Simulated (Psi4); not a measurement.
# GaNH3 (SMILES [NH2][GaH]): UM06-L/def2-TZVP

What is the vertical doublet–quartet gap of GaNH3 at UM06-L/def2-TZVP? 

Program for the calculation: Psi4 1.11.

### Step 1. The structure to begin with

The species is GaNH3 (5 atoms), meant as a doublet with charge 0. SMILES: `[NH2][GaH]`. Geometry: relaxed at PBE0-D4/def2-TZVP. This is one conformer, not always the lowest.

Bond lengths: N1–Ga2 1.825 Å, N1–H3 1.008 Å, N1–H4 1.006 Å, Ga2–H5 1.594 Å. Angles: N1–Ga2–H5 116.9°, Ga2–N1–H3 123.8°, Ga2–N1–H4 124.3°, H3–N1–H4 111.9°.

### Step 2. Energy and gradient at UM06-L/def2-TZVP

Contents of input.dat:

```
memory 2.2 GB

molecule mol {
  0 2
  N     -0.211900    -0.684000     0.064700
  Ga     0.815500     0.782900     0.417000
  H     -0.946800    -0.701300    -0.625100
  H     -0.115200    -1.569300     0.532000
  H      0.508200     2.097900    -0.430100
  symmetry c1
  no_reorient
  no_com
}

set basis def2-TZVP
set reference uks
set puream true
set e_convergence 1e-09
set d_convergence 1e-08
set scf_type pk
set dft_radial_points 99
set dft_spherical_points 590
set maxiter 100

e, wfn = gradient("m06-l", return_wfn=True)
print_variables()
```

Command:

```bash
$ psi4 -n 1 input.dat output.dat
```

output.dat:

```text
[...]
  Running in c1 symmetry.
[...]
  Nuclear repulsion =   95.419926874908640
[...]
  Multiplicity = 2
[...]
  Nalpha       = 21
  Nbeta        = 20
[...]
    Number of basis functions: 97
[...]
   @UKS iter   1: -1979.17579889313470   -1.24193e+00   3.45982e-02 ADIIS/DIIS
[...]
   @UKS iter  15: -1981.33495113426079    1.59162e-12   2.70466e-09 DIIS
[...]
   @S^2 Observed:                7.523691335E-01
[...]
    Orbital Energies [Eh]
    ---------------------
    Alpha Occupied:
       1A   -371.876193     2A    -45.779928     3A    -40.436270
       4A    -40.434299     5A    -40.432377     6A    -14.149838
       7A     -5.472356     8A     -3.713682     9A     -3.707522
      10A     -3.703085    11A     -0.808005    12A     -0.735431
      13A     -0.734133    14A     -0.730825    15A     -0.729167
      16A     -0.720781    17A     -0.441473    18A     -0.415587
      19A     -0.310041    20A     -0.229134    21A     -0.168026
    Alpha Virtual:
      22A     -0.044736    23A      0.029844    24A      0.073708
      25A      0.107007    26A      0.108652    27A      0.176531
[...]
  @UKS Final Energy: -1981.33495113426079
   => Energetics <=
    Nuclear Repulsion Energy =             95.4199268749086400
    One-Electron Energy =               -2951.2434507282105187
    Two-Electron Energy =                 957.5692799097060970
    DFT Exchange-Correlation Energy =     -83.0807071906648389
    Empirical Dispersion Energy =           0.0000000000000000
    VV10 Nonlocal Energy =                  0.0000000000000000
    Total Energy =                      -1981.3349511342607912
[...]
 Multipole Moments:
 ------------------------------------------------------------------------------------
     Multipole            Electronic (a.u.)      Nuclear  (a.u.)        Total (a.u.)
 ------------------------------------------------------------------------------------
 L = 1.  Multiply by 2.5417464519 to convert [e a0] to [Debye]
 Dipole X            :        -44.1227025           43.9236602           -0.1990423
 Dipole Y            :        -36.8481884           36.4890997           -0.3590887
 Dipole Z            :        -24.3323604           24.2956419           -0.0367185
 Magnitude           :                                                    0.4122023
[...]
  -Total Gradient:
     Atom            X                  Y                   Z
    ------   -----------------  -----------------  -----------------
       1        0.001523537932     0.002247505646     0.000484413606
       2       -0.003156086529    -0.002063651830    -0.002130945872
       3        0.000002712591     0.001526312205    -0.000651165127
       4        0.001198643029    -0.000328103882     0.001292778129
       5        0.000553127077    -0.001155309057     0.001025528670
[...]
```

Wall time 76 s (1 thread of Intel Xeon Platinum 8259CL at 2.50GHz (Skylake/Cascade Lake), shared host); peak memory 1.2 GiB.

### Step 3. The quartet: a single-point energy at UM06-L/def2-TZVP

Contents of calc.in:

```
memory 2200 MB

molecule geom {
  0 4
  N     -0.211900    -0.684000     0.064700
  Ga     0.815500     0.782900     0.417000
  H     -0.946800    -0.701300    -0.625100
  H     -0.115200    -1.569300     0.532000
  H      0.508200     2.097900    -0.430100
  symmetry c1
  no_reorient
  no_com
}

set reference uks
set puream true
set e_convergence 1e-09
set d_convergence 1e-08
set scf_type pk
set dft_radial_points 99
set dft_spherical_points 590
set maxiter 100

e_tot, wfn = energy('m06-l/def2-TZVP', return_wfn=True)
oeprop(wfn, 'QUADRUPOLE', 'MAYER_INDICES', 'LOWDIN_CHARGES')
print_variables()
```

Command:

```bash
$ psi4 calc.in calc.out -n 1
```

calc.out:

```text
[...]
  Running in c1 symmetry.
[...]
  Nuclear repulsion =   95.419926874908640
[...]
  Multiplicity = 4
[...]
  Nalpha       = 22
  Nbeta        = 19
[...]
    Number of basis functions: 97
[...]
   @UKS iter   1: -1978.89001739403079   -9.56148e-01   3.52246e-02 ADIIS/DIIS
[...]
   @UKS iter  17: -1981.15595851170792   -4.54747e-13   4.98966e-09 DIIS
[...]
   @S^2 Observed:                3.756984654E+00
[...]
    Orbital Energies [Eh]
    ---------------------
    Alpha Occupied:
       1A   -371.854101     2A    -45.758844     3A    -40.413842
       4A    -40.413754     5A    -40.412385     6A    -14.315439
       7A     -5.452151     8A     -3.690601     9A     -3.687285
      10A     -3.685768    11A     -0.963710    12A     -0.719313
      13A     -0.715006    14A     -0.713729    15A     -0.710311
      16A     -0.708278    17A     -0.575584    18A     -0.499483
      19A     -0.410939    20A     -0.318193    21A     -0.162910
      22A     -0.076299
    Alpha Virtual:
      23A     -0.013452    24A      0.042146    25A      0.060998
[...]
  @UKS Final Energy: -1981.15595851170792
   => Energetics <=
    Nuclear Repulsion Energy =             95.4199268749086400
    One-Electron Energy =               -2950.4848428288746618
    Two-Electron Energy =                 956.9515510098799496
    DFT Exchange-Correlation Energy =     -83.0425935676216795
    Empirical Dispersion Energy =           0.0000000000000000
    VV10 Nonlocal Energy =                  0.0000000000000000
    Total Energy =                      -1981.1559585117079223
[...]
 Multipole Moments:
 ------------------------------------------------------------------------------------
     Multipole            Electronic (a.u.)      Nuclear  (a.u.)        Total (a.u.)
 ------------------------------------------------------------------------------------
 L = 1.  Multiply by 2.5417464519 to convert [e a0] to [Debye]
 Dipole X            :        -45.2990924           43.9236602           -1.3754322
 Dipole Y            :        -38.5068829           36.4890997           -2.0177832
 Dipole Z            :        -24.7444907           24.2956419           -0.4488488
 Magnitude           :                                                    2.4828870
 L = 2.  Multiply by 1.3450342976 to convert [e a0^2] to [Debye ang]
 Quadrupole XX       :       -100.3071433           78.9152745          -21.3918689
 Quadrupole XY       :        -80.8033029           81.1260496            0.3227467
[...]
```

Wall time 62 s (1 thread of Intel Xeon Platinum 8259CL at 2.50GHz (Skylake/Cascade Lake), shared host); peak memory 1.2 GiB.

### Step 4. Summary of results

At UM06-L/def2-TZVP:

| quantity | value |
| --- | --- |
| doublet: total energy | -1981.33495 Eh |
| doublet: dipole moment | 1.05 D |
| doublet: HOMO energy (highest over α and β) | -4.57 eV |
| doublet: LUMO energy (lowest over α and β) | -3.43 eV |
| doublet: ⟨S²⟩ | 0.752 |
| doublet: largest force on an atom | 0.223 eV/Å |
| quartet: total energy | -1981.15596 Eh |
| quartet: dipole moment | 6.31 D |
| quartet: HOMO energy (highest over α and β) | -2.08 eV |
| quartet: ⟨S²⟩ | 3.757 |
| vertical energy of the quartet above the doublet | 4.871 eV |

**Reading.** At this shape the quartet lies 4.87 eV (112 kcal/mol) above the doublet.
